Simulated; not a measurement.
**MoI: relaxation of cell and atoms with LDA**

MoI:

```
Mo I
1.0
     3.62326    0.00000    0.00000
     0.00000    3.62326    0.00000
     0.00000    0.00000    5.04208
Mo I
1 1
Direct
  0.50000 0.50000 0.50000
  0.00000 0.00000 0.50000
```

The cell was built by a generator and needn't be a form met in nature.

```
Program             : unnamed code
Task                : relaxation of cell and atoms
Functional          : LDA
Potentials or basis : built-in PAW
Cutoff              : 420 eV (not typed: the program's choice for these potentials)
k mesh              : 7 × 7 × 5
Occupations         : fermi-dirac, width 0.05 eV
Spin                : no spin polarisation
```

The relaxed volume is 22.24 Å³/atom. The relaxed cell is a = 3.801 Å, b = 3.801 Å, c = 3.080 Å, α = 90.00°, β = 90.00°, γ = 90.00°. The space group after relaxing (to 0.05 Å) is P4/mmm (No. 123), the energy gained by relaxing is 762.3 meV/atom and the ionic steps are 13. The pressure after relaxing is 0.0 GPa. The band gap on the k mesh is none (metal or under the smearing width).

The path:
```
step  energy change (eV)  largest force (eV/Å)  volume (Å³)
   1              0.0000                0.0000        66.19
   2             -0.2307                0.0000        70.11
   3             -0.3503                0.0000        66.24
   4             -0.5018                0.0000        61.97
   5             -0.6836                0.0000        58.85
   6             -0.8931                0.0000        55.32
   7             -1.1207                0.0000        51.60
   8             -1.3455                0.0000        48.28
   9             -1.5177                0.0000        45.02
  10             -1.5250                0.0000        44.55
  11             -1.5253                0.0000        44.53
  12             -1.5253                0.0000        44.49
  13             -1.5246                0.0000        44.49
```

Final structure:
```
CELL_PARAMETERS angstrom
3.80060 0.00000 0.00000
0.00000 3.80060 0.00000
0.00000 0.00000 3.07996
ATOMIC_POSITIONS crystal
Mo 0.50000 0.50000 0.50000
I 0.00000 0.00000 0.50000
```

Levels at points of the mesh, in eV from the Fermi level:
| k point | band 13 | band 14 | band 15 | band 16 | band 17 | band 18 | band 19 | band 20 |
| --- | --- | --- | --- | --- | --- | --- | --- | --- |
| (0.00, 0.00, 0.00) | -3.18 | -2.47 | -1.45 | -0.42 | 0.99 | 0.99 | 1.09 | 7.51 |

Run time: 17 s on 2 threads of Arm Neoverse V2, on a shared host, peak memory 0.35 GiB.

Caveat: the volume moved by over 15 %; the plane-wave basis is chosen anew once the cell has moved, so the energies of steps on either side of that aren't comparable; an odd number of electrons without spin polarisation forces a metal; a magnetic or distorted state may lie lower; the PAW data sets come from PBE, with cores solved anew for the run's functional, which leaves a small shift of forces and pressure. Spin-orbit coupling is left out, which matters for the levels of I.
